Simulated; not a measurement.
# BW3: what a guessed cell relaxes into

Where does this trial cell of BW3 go when cell and atoms are let free?

Method: DFT PBE, scalar-relativistic, plane waves, PAW.

## 1. The structure to begin with

It takes space group P4/mmm (No. 123, tetragonal). Conventional cell: a = 4.296 Å, b = 4.296 Å, c = 3.361 Å, α = 90.00°, β = 90.00°, γ = 90.00°. B (site symmetry 4/mmm) has 12 W at 2.73 to 3.04 Å as nearest neighbours. Around W (site symmetry 4/mmm) lie 8 W at 2.73 Å and 4 B at 3.04 Å. W (site symmetry mmm) is surrounded by 4 B at 2.73 Å and 8 W at 2.73 to 3.04 Å.

Structure file:

```cif
data_structure
_symmetry_space_group_name_H-M 'P 1'
_symmetry_Int_Tables_number 1
_cell_length_a 4.2959
_cell_length_b 4.2959
_cell_length_c 3.3610
_cell_angle_alpha 90.000
_cell_angle_beta 90.000
_cell_angle_gamma 90.000
_cell_volume 62.03
loop_
_atom_site_label
_atom_site_type_symbol
_atom_site_fract_x
_atom_site_fract_y
_atom_site_fract_z
_atom_site_occupancy
B1 B 0.50000 0.50000 0.50000 1
W1 W 0.00000 0.00000 0.50000 1
W2 W 0.00000 0.50000 0.00000 1
W3 W 0.50000 0.00000 0.00000 1
```

A structure generator made this guess: species swapped into a database cell of Fe3Pt (P4/mmm, No. 123), with W on the Fe sites and B on the Pt sites. The dimensions are guesses.

## 2. A first look at the guess

File input.yaml:

```yaml
crystal:
  lattice:
    - [4.29587102, 0.0, 0.0]
    - [0.0, 4.29587102, 0.0]
    - [0.0, 0.0, 3.36101832]
  atoms:
    - { symbol: B, position: [0.5, 0.5, 0.5] }
    - { symbol: W, position: [0.0, 0.0, 0.5] }
    - { symbol: W, position: [0.0, 0.5, 0.0] }
    - { symbol: W, position: [0.5, 0.0, 0.0] }
basis:
  ecutwfc: 420
kpoints:
  mp_grid: { grid: [4, 4, 6] }
hamiltonian:
  xc: pbe
scf:
  occupations: { method: gaussian, width: 0.1 }
  lower_state_search: "off"
output:
  forces: true
  stress: true
  eigenvalues: true
```

Run with:

```console
dft run input.yaml --threads 1 --pin off --max-ram 2560MiB --backend cpu --events-out ev --progress --plain --runs-dir out
```

What it wrote, shortened:

```text
Warning: RAYON_NUM_THREADS=1 ignored (pool sized by the plan → 1); use --threads N
[...]
Pseudopotentials: kind: paw
Pseudopotential: B, paw, valence charge 3, recommended cutoff 420 eV (normal), B.paw
Pseudopotential: W, paw, valence charge 14, recommended cutoff 420 eV (normal), W.paw
Functional definition: PBE
[...]
Crystal: 4 atoms, lattice volume = 62.026 Å³
Basis set: ecut = 420 eV, 1195 PW (Γ), exchange–correlation on 60×60×48 points (8 copies of the dense FFT grid, shifted against one another)
Bands: 27, of which v1, the nominal top of the filled ones, is band 23 counted from 1 (22 counted from 0)
Symmetry: 16 space group operations
Space group: P4/mmm (ITA 123), of the structure as read, at distance tolerance 4.0e-5 Å
[...]
SCF converged after 6 iterations
Free energy (F): -31307.588761 eV
[...]
E sigma→0 (E₀):  -31307.583256 eV
Entropy (-TS):   -0.011010 eV (-2.752 meV/atom)
Fermi energy:    18.259921 eV
[...]
--- Forces (eV/Å), atoms counted from 1 ---
  atom   1  B      0.00000000     0.00000000     0.00000000
  atom   2  W      0.00000000     0.00000000     0.00000000
  atom   3  W      0.00000000    -0.00000000     0.00000000
  atom   4  W     -0.00000000    -0.00000000     0.00000000
[...]
--- Stress (GPa, compression-positive) ---
      -24.182323       0.000000       0.000000
        0.000000     -24.182323       0.000000
        0.000000       0.000000     -18.608519
  P = ⅓ Tr σ = -22.3244 GPa (-223.244 kbar)
--- Band table (eV; the first three rows and the last of 24) ---
[... band rows left out ...]
[...]
```

Run time: 2.2 s. Hardware: 1 thread of Arm Neoverse V1, shared host; peak memory 0.32 GiB.

The probe gives pressure -22.3 GPa, largest force 0.00 eV/Å, gap on this mesh none (metal). A guess like this is first relaxed loosely on the coarse mesh.

## 3. Rough relaxation on the coarse mesh

input.yaml, as its differences from that of step 2:

```diff
@@ -23 +23,6 @@
   eigenvalues: true
+relax:
+  adjacent_minimum: "off"
+  f_tol: 0.04
+  max_steps: 70
+  cell: { stress_tol: 0.4 }
```

Run with:

```console
dft run input.yaml --threads 1 --pin off --max-ram 2560MiB --backend cpu --events-out ev --progress --plain --runs-dir out
```

What it wrote:

```text
Warning: RAYON_NUM_THREADS=1 ignored (pool sized by the plan → 1); use --threads N
Engine: dft, aarch64-unknown-linux-gnu
Pseudopotentials: kind: paw
Pseudopotential: B, paw, valence charge 3, recommended cutoff 420 eV (normal), B.paw
Pseudopotential: W, paw, valence charge 14, recommended cutoff 420 eV (normal), W.paw
Functional definition: PBE
  parameter kappa = 0.804
  parameter beta = 0.06672455060314922
  exchange = pbe_x(kappa = kappa, mu = beta*pi^2/3)
  correlation = pbe_c(beta = beta)
Crystal: 4 atoms, lattice volume = 62.026 Å³
Basis set: ecut = 420 eV, 1195 PW (Γ), exchange–correlation on 60×60×48 points (8 copies of the dense FFT grid, shifted against one another)
Bands: 27, of which v1, the nominal top of the filled ones, is band 23 counted from 1 (22 counted from 0)
Symmetry: 16 space group operations
Space group: P4/mmm (ITA 123), of the structure as read, at distance tolerance 4.0e-5 Å
k-points: 24 of 96
Non-local potential: B, projectors of the file, l = 0: 2, l = 1: 2, l = 2: 1
Non-local potential: W, projectors of the file, l = 0: 3, l = 1: 2, l = 2: 2, l = 3: 1
PAW form: soft (Blöchl's): semilocal exchange-correlation on the pseudo side does not see the compensation charge
PAW one-centre angular grid: B, 110 points (default); XC on 64 Gauss nodes
PAW one-centre angular grid: W, 590 points (default); XC on 64 Gauss nodes
Initial density: superposition of atomic densities (neutral atoms: chi_scale 0, normalization atom), corrected by the library's trained network
Initial wavefunctions: pseudopotential atomic-orbital guess
Functional: x = pbe(κ = 0.804, μ = 0.2195149727645171), c = pbe(β = 0.06672455060314922)
SCF iter   1: F=—  HF=-31307.598179 eV  |F-HF|=—  |Δ(HF+E_count)|=         —  Δρ=7.90e-3  dr2=5.05e-2  ethr=1.77e-3  ⟨swp⟩=4.5  Hψ=2632  notcnv=0
preconditioner: auto → Resta (q_TF=auto, 2.586 Å⁻¹)  ε∞=20.0  [insulator: Δε(μ)=0.150 eV  Ē_g=4.956 eV  σ=0.100 eV  W_gap=0.65  n_scr=18 (ndim 8)  ℏωp=21.6 eV  f_vac=0.000  D(μ)=2.09/eV (n_scr^D=18)  ε∞_Penn≈20.0]
SCF iter   2: F=—  HF=-31307.591231 eV  |F-HF|=—  |Δ(HF+E_count)|=   6.95e-3  Δρ=4.24e-3  dr2=1.32e-2  ethr=1.12e-4  ⟨swp⟩=1.0  Hψ=840  notcnv=0
SCF iter   3: F=—  HF=-31307.588872 eV  |F-HF|=—  |Δ(HF+E_count)|=   2.36e-3  Δρ=7.22e-4  dr2=3.11e-4  ethr=2.93e-5  ⟨swp⟩=2.0  Hψ=819  notcnv=0
SCF iter   4: F=—  HF=-31307.588817 eV  |F-HF|=—  |Δ(HF+E_count)|=   5.55e-5  Δρ=1.08e-4  dr2=9.05e-6  ethr=6.92e-7  ⟨swp⟩=2.0  Hψ=852  notcnv=0
SCF iter   5: F=—  HF=-31307.588761 eV  |F-HF|=—  |Δ(HF+E_count)|=   5.57e-5  Δρ=2.81e-5  dr2=3.98e-7  ethr=2.01e-8  ⟨swp⟩=2.0  Hψ=887  notcnv=0
SCF iter   6: F=-31307.588761 eV  HF=-31307.588761 eV  |F-HF|=3.75e-9  |Δ(HF+E_count)|=   3.82e-8  Δρ=4.93e-6  dr2=1.27e-8  ethr=2.22e-10  ⟨swp⟩=6.8  Hψ=2582  notcnv=0
SCF 1 converged in 6 iterations: F = -31307.588761 eV  dr2 = 1.27e-8
relax step   1: F+E_penalty+E_count = -31307.58876108 eV  Δ(F+E_penalty+E_count) = +0.000e0 eV  max|allowed force component| = 1.262e-28 eV/Å  Δτ_max = 0.0000 Å  P = -22.324 GPa  Ω = 62.026 Å³  (6 SCF iters, dr2 threshold 1.00e-7 eV, accepted)
Crystal: 4 atoms, lattice volume = 54.140 Å³
Basis set: ecut = 420 eV, 1059 PW (Γ), exchange–correlation on 60×60×48 points (8 copies of the dense FFT grid, shifted against one another)
Initial density: handed on by an earlier stage of this run
Initial wavefunctions: those handed on with the density
iter 1 solved again at ethr=5.77e-5 eV; its pass at ethr=3.10e-3 eV (dr2=2.60e-2 eV) is discarded
SCF iter   1: F=—  HF=-31307.994878 eV  |F-HF|=—  |Δ(HF+E_count)|=         —  Δρ=7.05e-3  dr2=2.58e-2  ethr=5.77e-5  ⟨swp⟩=1.1  Hψ=3925  notcnv=0
preconditioner: auto → Resta (q_TF=auto, 2.645 Å⁻¹)  ε∞=17.5  [insulator: Δε(μ)=0.134 eV  Ē_g=5.698 eV  σ=0.100 eV  W_gap=0.62  n_scr=18 (ndim 8)  ℏωp=23.1 eV  f_vac=0.000  D(μ)=0.99/eV (n_scr^D=4)  ε∞_Penn≈17.5]
SCF iter   2: F=—  HF=-31307.991356 eV  |F-HF|=—  |Δ(HF+E_count)|=   3.52e-3  Δρ=3.86e-3  dr2=6.57e-3  ethr=5.74e-5  ⟨swp⟩=2.2  Hψ=791  notcnv=0
SCF iter   3: F=—  HF=-31307.990285 eV  |F-HF|=—  |Δ(HF+E_count)|=   1.07e-3  Δρ=1.22e-3  dr2=1.28e-3  ethr=1.46e-5  ⟨swp⟩=2.3  Hψ=959  notcnv=0
SCF iter   4: F=—  HF=-31307.990025 eV  |F-HF|=—  |Δ(HF+E_count)|=   2.60e-4  Δρ=2.58e-4  dr2=4.21e-5  ethr=2.85e-6  ⟨swp⟩=2.0  Hψ=843  notcnv=0
SCF iter   5: F=—  HF=-31307.990024 eV  |F-HF|=—  |Δ(HF+E_count)|=   1.14e-6  Δρ=6.13e-5  dr2=2.27e-6  ethr=9.35e-8  ⟨swp⟩=2.2  Hψ=952  notcnv=0
SCF iter   6: F=-31307.990024 eV  HF=-31307.990024 eV  |F-HF|=4.26e-9  |Δ(HF+E_count)|=   3.16e-7  Δρ=1.62e-5  dr2=8.87e-8  ethr=8.89e-10  ⟨swp⟩=6.8  Hψ=2671  notcnv=0
SCF 2 converged in 6 iterations: F = -31307.990024 eV  dr2 = 8.87e-8
relax step   2: F+E_penalty+E_count = -31307.99002372 eV  Δ(F+E_penalty+E_count) = -4.013e-1 eV  max|allowed force component| = 1.938e-28 eV/Å  Δτ_max = 0.0000 Å  P = +11.241 GPa  Ω = 54.140 Å³  energy of the carried Pulay correction = +4.431e-3 eV  (6 SCF iters, dr2 threshold 4.00e-7 eV, accepted)
Crystal: 4 atoms, lattice volume = 56.337 Å³
Basis set: ecut = 420 eV, 1107 PW (Γ), exchange–correlation on 60×60×48 points (8 copies of the dense FFT grid, shifted against one another)
iter 1 solved again at ethr=2.81e-5 eV; its pass at ethr=3.10e-3 eV (dr2=1.26e-2 eV) is discarded
SCF iter   1: F=—  HF=-31308.104339 eV  |F-HF|=—  |Δ(HF+E_count)|=         —  Δρ=5.13e-3  dr2=1.30e-2  ethr=2.81e-5  ⟨swp⟩=1.8  Hψ=3726  notcnv=0
preconditioner: auto → Resta (q_TF=auto, 2.628 Å⁻¹)  ε∞=18.2  [insulator: Δε(μ)=0.210 eV  Ē_g=5.468 eV  σ=0.100 eV  W_gap=0.64  n_scr=18 (ndim 8)  ℏωp=22.7 eV  f_vac=0.000  D(μ)=1.14/eV (n_scr^D=6)  ε∞_Penn≈18.2]
SCF iter   2: F=—  HF=-31308.102699 eV  |F-HF|=—  |Δ(HF+E_count)|=   1.64e-3  Δρ=2.99e-3  dr2=4.67e-3  ethr=2.81e-5  ⟨swp⟩=1.0  Hψ=649  notcnv=0
SCF iter   3: F=—  HF=-31308.101720 eV  |F-HF|=—  |Δ(HF+E_count)|=   9.79e-4  Δρ=2.82e-4  dr2=4.19e-5  ethr=1.04e-5  ⟨swp⟩=2.0  Hψ=856  notcnv=0
SCF iter   4: F=—  HF=-31308.101704 eV  |F-HF|=—  |Δ(HF+E_count)|=   1.64e-5  Δρ=5.67e-5  dr2=1.27e-6  ethr=9.31e-8  ⟨swp⟩=2.0  Hψ=897  notcnv=0
iter 5 did not close the SCF: its close was put off for the readings that it lacked (scf_convergence_deferred on its scf_iter line)
SCF iter   5: F=-31308.101704 eV  HF=-31308.101704 eV  |F-HF|=2.29e-8  |Δ(HF+E_count)|=   5.84e-8  Δρ=1.05e-5  dr2=6.42e-8  ethr=2.83e-9  ⟨swp⟩=2.0  Hψ=892  notcnv=0
SCF iter   6: F=-31308.101704 eV  HF=-31308.101704 eV  |F-HF|=4.40e-10  |Δ(HF+E_count)|=   3.40e-9  Δρ=2.21e-6  dr2=2.45e-9  ethr=1.43e-10  ⟨swp⟩=2.7  Hψ=2196  notcnv=0
SCF 3 converged in 6 iterations: F = -31308.101704 eV  dr2 = 2.45e-9
relax step   3: F+E_penalty+E_count = -31308.10170386 eV  Δ(F+E_penalty+E_count) = -1.117e-1 eV  max|allowed force component| = 4.635e-30 eV/Å  Δτ_max = 0.0000 Å  P = -1.051 GPa  Ω = 56.337 Å³  energy of the carried Pulay correction = +3.116e-3 eV  (6 SCF iters, dr2 threshold 4.00e-7 eV, accepted)
Crystal: 4 atoms, lattice volume = 56.108 Å³
Basis set: ecut = 420 eV, 1075 PW (Γ), exchange–correlation on 60×60×48 points (8 copies of the dense FFT grid, shifted against one another)
iter 1 solved again at ethr=5.34e-6 eV; its pass at ethr=3.10e-3 eV (dr2=2.40e-3 eV) is discarded
SCF iter   1: F=—  HF=-31308.120195 eV  |F-HF|=—  |Δ(HF+E_count)|=         —  Δρ=3.15e-3  dr2=2.53e-3  ethr=5.34e-6  ⟨swp⟩=2.5  Hψ=3983  notcnv=0
preconditioner: auto → Resta (q_TF=auto, 2.630 Å⁻¹)  ε∞=18.2  [insulator: Δε(μ)=0.147 eV  Ē_g=5.473 eV  σ=0.100 eV  W_gap=0.60  n_scr=18 (ndim 8)  ℏωp=22.7 eV  f_vac=0.000  D(μ)=0.53/eV (n_scr^D=0)  ε∞_Penn≈18.2]
SCF iter   2: F=—  HF=-31308.120089 eV  |F-HF|=—  |Δ(HF+E_count)|=   1.07e-4  Δρ=1.85e-3  dr2=9.19e-4  ethr=5.34e-6  ⟨swp⟩=1.0  Hψ=648  notcnv=0
SCF iter   3: F=—  HF=-31308.120039 eV  |F-HF|=—  |Δ(HF+E_count)|=   4.94e-5  Δρ=1.44e-4  dr2=7.26e-6  ethr=2.04e-6  ⟨swp⟩=2.4  Hψ=864  notcnv=0
SCF iter   4: F=—  HF=-31308.120011 eV  |F-HF|=—  |Δ(HF+E_count)|=   2.86e-5  Δρ=3.75e-5  dr2=5.50e-7  ethr=8.89e-10  ⟨swp⟩=6.9  Hψ=3030  notcnv=0
SCF iter   5: F=-31308.120010 eV  HF=-31308.120011 eV  |F-HF|=1.08e-7  |Δ(HF+E_count)|=   3.01e-8  Δρ=1.15e-5  dr2=1.31e-7  ethr=8.89e-10  ⟨swp⟩=4.2  Hψ=2086  notcnv=0
SCF 4 converged in 5 iterations: F = -31308.120010 eV  dr2 = 1.31e-7
relax step   4: F+E_penalty+E_count = -31308.12001043 eV  Δ(F+E_penalty+E_count) = -1.831e-2 eV  max|allowed force component| = 2.052e-28 eV/Å  Δτ_max = 0.0000 Å  P = -0.264 GPa  Ω = 56.108 Å³  energy of the carried Pulay correction = +3.235e-3 eV  (5 SCF iters, dr2 threshold 4.00e-7 eV, accepted)
Crystal: 4 atoms, lattice volume = 55.945 Å³
Basis set: ecut = 420 eV, 1067 PW (Γ), exchange–correlation on 60×60×48 points (8 copies of the dense FFT grid, shifted against one another)
iter 1 solved again at ethr=3.89e-6 eV; its pass at ethr=3.10e-3 eV (dr2=1.75e-3 eV) is discarded
SCF iter   1: F=—  HF=-31308.124355 eV  |F-HF|=—  |Δ(HF+E_count)|=         —  Δρ=2.80e-3  dr2=1.82e-3  ethr=3.89e-6  ⟨swp⟩=2.6  Hψ=4046  notcnv=0
preconditioner: auto → Resta (q_TF=auto, 2.631 Å⁻¹)  ε∞=18.2  [insulator: Δε(μ)=0.122 eV  Ē_g=5.481 eV  σ=0.100 eV  W_gap=0.51  n_scr=18 (ndim 8)  ℏωp=22.8 eV  f_vac=0.000  D(μ)=0.68/eV (n_scr^D=0)  ε∞_Penn≈18.2]
SCF iter   2: F=—  HF=-31308.124416 eV  |F-HF|=—  |Δ(HF+E_count)|=   6.02e-5  Δρ=1.65e-3  dr2=6.51e-4  ethr=3.89e-6  ⟨swp⟩=1.0  Hψ=648  notcnv=0
SCF iter   3: F=—  HF=-31308.124456 eV  |F-HF|=—  |Δ(HF+E_count)|=   4.01e-5  Δρ=1.16e-4  dr2=4.39e-6  ethr=1.45e-6  ⟨swp⟩=1.6  Hψ=753  notcnv=0
SCF iter   4: F=—  HF=-31308.124425 eV  |F-HF|=—  |Δ(HF+E_count)|=   3.11e-5  Δρ=3.04e-5  dr2=2.77e-7  ethr=9.75e-9  ⟨swp⟩=2.2  Hψ=973  notcnv=0
iter 5 did not close the SCF: its close was put off for the readings that it lacked (scf_convergence_deferred on its scf_iter line)
SCF iter   5: F=-31308.124425 eV  HF=-31308.124425 eV  |F-HF|=7.57e-10  |Δ(HF+E_count)|=  5.24e-10  Δρ=4.55e-6  dr2=8.24e-9  ethr=6.15e-10  ⟨swp⟩=2.2  Hψ=913  notcnv=0
SCF iter   6: F=-31308.124425 eV  HF=-31308.124425 eV  |F-HF|=7.28e-11  |Δ(HF+E_count)|=  1.53e-10  Δρ=8.17e-7  dr2=3.05e-10  ethr=1.83e-11  ⟨swp⟩=1.5  Hψ=1719  notcnv=0
SCF 5 converged in 6 iterations: F = -31308.124425 eV  dr2 = 3.05e-10
relax step   5: F+E_penalty+E_count = -31308.12442451 eV  Δ(F+E_penalty+E_count) = -4.414e-3 eV  max|allowed force component| = 4.536e-30 eV/Å  Δτ_max = 0.0000 Å  P = +0.324 GPa  Ω = 55.945 Å³  energy of the carried Pulay correction = +3.316e-3 eV  (6 SCF iters, dr2 threshold 4.00e-7 eV, accepted)
Basis set: ecut = 420 eV, 1067 PW (Γ), exchange–correlation on 54×54×48 points (8 copies of the dense FFT grid, shifted against one another)
Initial wavefunctions: pseudopotential atomic-orbital guess (no wavefunctions were taken with the density)
iter 1 solved again at ethr=1.56e-8 eV; its pass at ethr=3.10e-3 eV (dr2=7.01e-6 eV) is discarded
SCF iter   1: F=—  HF=-31308.122540 eV  |F-HF|=—  |Δ(HF+E_count)|=         —  Δρ=3.02e-4  dr2=5.79e-6  ethr=1.56e-8  ⟨swp⟩=3.4  Hψ=4735  notcnv=0
preconditioner: auto → Resta (q_TF=auto, 2.631 Å⁻¹)  ε∞=18.2  [insulator: Δε(μ)=0.124 eV  Ē_g=5.482 eV  σ=0.100 eV  W_gap=0.53  n_scr=18 (ndim 8)  ℏωp=22.8 eV  f_vac=0.000  D(μ)=0.70/eV (n_scr^D=0)  ε∞_Penn≈18.2]
SCF iter   2: F=—  HF=-31308.122499 eV  |F-HF|=—  |Δ(HF+E_count)|=   4.12e-5  Δρ=1.60e-4  dr2=1.60e-6  ethr=1.29e-8  ⟨swp⟩=1.0  Hψ=648  notcnv=0
SCF iter   3: F=—  HF=-31308.122502 eV  |F-HF|=—  |Δ(HF+E_count)|=   3.54e-6  Δρ=6.31e-6  dr2=6.64e-9  ethr=3.55e-9  ⟨swp⟩=3.0  Hψ=1305  notcnv=0
iter 4 did not close the SCF: its close was put off for the readings that it lacked (scf_convergence_deferred on its scf_iter line)
SCF iter   4: F=-31308.122502 eV  HF=-31308.122502 eV  |F-HF|=2.91e-11  |Δ(HF+E_count)|=   2.60e-9  Δρ=1.23e-6  dr2=4.02e-10  ethr=1.48e-11  ⟨swp⟩=2.4  Hψ=894  notcnv=0
iter 5 did not close the SCF: its close was put off for the readings that it lacked (scf_convergence_deferred on its scf_iter line)
SCF iter   5: F=-31308.122502 eV  HF=-31308.122502 eV  |F-HF|=1.82e-11  |Δ(HF+E_count)|=  2.18e-11  Δρ=1.41e-7  dr2=8.21e-12  ethr=1.00e-12  ⟨swp⟩=2.1  Hψ=829  notcnv=0
SCF iter   6: F=-31308.122502 eV  HF=-31308.122502 eV  |F-HF|=3.64e-12  |Δ(HF+E_count)|=  2.18e-11  Δρ=2.24e-8  dr2=2.47e-13  ethr=1.00e-12  ⟨swp⟩=1.6  Hψ=1423  notcnv=0
SCF 6 converged in 6 iterations: F = -31308.122502 eV  dr2 = 2.47e-13
relax step   6: F+E_penalty+E_count = -31308.12250239 eV  Δ(F+E_penalty+E_count) = +1.922e-3 eV  max|allowed force component| = 6.903e-30 eV/Å  Δτ_max = 0.0000 Å  P = +0.305 GPa  Ω = 55.945 Å³  stress off target by 3.40e-1 GPa  SCF on the basis re-selected at this cell (its energy is not comparable with the rows above)  (6 SCF iters)
basis re-selected at this cell: Δ(F+E_penalty+E_count) = +1.922e-3 eV, ΔP = -0.019 GPa vs the last step (what re-selecting the basis moved, of the pressure what is left beyond the Pulay correction that the steps carried, after the strain that the cell walked since its last selection, with what the two solves' SCF thresholds leave and, on support functions, any second-order correction that the steps lacked; it is no measure of the basis error at this ecutwfc). The dense FFT grid was sized anew with the basis: this SCF ran on 27×27×24 points, the steps before it on 30×30×24, so part of this shift can come from that change (see relax.cell in the input reference). This SCF's stress stands 3.40e-1 GPa from its target on what of the cell is left free (relax.cell.stress_tol is 4.00e-1 GPa) and its largest allowed force component is 6.90e-30 eV/Å (relax.f_tol is 4.00e-2 eV/Å): within both
SCF converged after 6 iterations
Free energy (F): -31308.122502 eV
Harris-Foulkes:  -31308.122502 eV  (|F-HF|=3.64e-12)
Internal energy: -31308.118987 eV  (E = F + TS)
E sigma→0 (E₀):  -31308.120745 eV
Entropy (-TS):   -0.003515 eV (-0.879 meV/atom)
Fermi energy:    20.720891 eV
--- Per-component energies (eV) ---
  E_band       = -286.067019
  E_kinetic    = 1397.531754
  E_local      = -2175.300677  (includes V_loc(G=0)·N_el)
  E_nonlocal   = 14.756770
  E_hartree    = 804.363496
  E_xc         = -831.863472
  E_vxc        = -753.242944  (∫ρ·V_xc dr)
  E_paw        = -25766.778315  (= ΣΔE_a)
  E_vpaw       = -378.538738  (= ΣTr[D̂ρ^β])
  E_aug_tail   = -0.000171  (compensation charges beyond the density's cutoff)
  E_ewald      = -4750.828371
  E_smearing   = -0.003515  (= −TS)
  E_closure    = -0.000000  (closes the sum)
  Σ components = -31308.122502   (vs F -31308.122502, Δ=0.00e0)
--- Forces (eV/Å), atoms counted from 1 ---
  atom   1  B      0.00000000     0.00000000     0.00000000
  atom   2  W      0.00000000     0.00000000     0.00000000
  atom   3  W     -0.00000000     0.00000000     0.00000000
  atom   4  W     -0.00000000     0.00000000     0.00000000
  max |Σ_I F_I| component: 1.03e-29 eV/Å
--- Stress (GPa, compression-positive) ---
        0.288009       0.000000       0.000000
        0.000000       0.288009       0.000000
        0.000000       0.000000       0.340461
  P = ⅓ Tr σ = 0.3055 GPa (3.055 kbar)
--- Band table (eV; the first three rows and the last of 24) ---
  k-point 0: bands = ["-53.4911", "-53.3045", "-53.2435", "-18.3681", "-18.3681", "-18.2951", "-17.6010", "-17.5257", "-17.5257", "-17.0751", "-17.0269", "-17.0269", "9.7158", "13.0756", "15.4866", "15.8693", "16.1536", "16.1536", "16.1558", "19.4390", "19.4390", "20.8733", "21.6230", "21.6230", "22.3781", "23.2906", "23.9893"]
  k-point 1: bands = ["-53.4748", "-53.3040", "-53.2593", "-18.2966", "-18.2966", "-18.2377", "-17.6204", "-17.5361", "-17.5361", "-17.1832", "-17.0965", "-17.0965", "10.1581", "13.5273", "16.0076", "16.0274", "16.0843", "16.2658", "16.2658", "18.8869", "18.8869", "20.2382", "21.8186", "22.5012", "22.5012", "23.4093", "24.0330"]
  k-point 2: bands = ["-53.4309", "-53.3029", "-53.3021", "-18.1060", "-18.1060", "-18.0657", "-17.6590", "-17.5948", "-17.5948", "-17.4552", "-17.2450", "-17.2450", "11.3505", "14.3882", "15.3413", "16.3561", "16.3561", "16.6352", "17.4430", "18.7245", "18.7245", "20.3070", "20.6636", "22.0496", "22.0496", "22.8989", "23.6236"]
  k-point 23: bands = ["-53.3450", "-53.3441", "-53.3441", "-18.7551", "-18.3491", "-18.3491", "-17.9980", "-17.2497", "-17.2470", "-17.0796", "-17.0796", "-16.9296", "11.8266", "14.8660", "14.8660", "15.1950", "18.0150", "18.0362", "18.3015", "18.3015", "19.5757", "19.5757", "21.5145", "21.6633", "21.7923", "21.7923", "22.1529"]
--- Relaxed structure (5 steps of the walk, 5 accepted, 1 SCFs on fresh bases) ---
  F+E_penalty+E_count = -31308.12250239 eV   max|allowed force component| = 6.903e-30 eV/Å   (the final SCF, on the basis selected at the relaxed cell)
  cell:  # Å, volume = 55.9453 Å³
    - [3.9879270036817323, -2.1946060359097456e-33, 0.0]
    - [4.493717121148526e-33, 3.9879270036817323, 0.0]
    - [0.0, 0.0, 3.5177861624650593]
  atoms:
    - { symbol: B, position: [0.5, 0.5, 0.5] }
    - { symbol: W, position: [-3.6381219589765073e-34, -2.4271294094378307e-36, 0.5] }
    - { symbol: W, position: [1.0875838275931906e-33, 0.5, 0.0] }
    - { symbol: W, position: [0.5, 3.639325946507723e-37, 0.0] }
```

It took 15 s on 1 thread of Arm Neoverse V1, shared host; peak memory 0.34 GiB.

The steps of the relaxation:

```
step  energy from step 1 (eV/cell)  largest force component (eV/Å)  pressure (GPa)  volume (Å³)
   1                        0.0000                          0.0000          -22.32        62.03
   2                       -0.4013                          0.0000           11.24        54.14
   3                       -0.5129                          0.0000           -1.05        56.34
   4                       -0.5312                          0.0000           -0.26        56.11
   5                       -0.5357                          0.0000            0.32        55.95
   6                       -0.5337                          0.0000            0.31        55.95
```

Step 1 is the start. Step 6 repeats the geometry before it on a plane-wave basis chosen anew for that cell, so its energy need not be comparable with the rows above.

|  | before | after | change |
| --- | --- | --- | --- |
| a (Å) | 4.296 | 3.988 | -7.2 % |
| b (Å) | 4.296 | 3.988 | -7.2 % |
| c (Å) | 3.361 | 3.518 | +4.7 % |
| volume (Å³/atom) | 15.51 | 13.99 | -9.8 % |
| shortest distance (Å) | 2.727 | 2.659 | -2.5 % |
| space group (0.01 Å) | P4/mmm | P4/mmm | same |

The run keeps the 16 symmetry operations of the start, so it could not have lowered the symmetry.

[end of part 1 of 3]
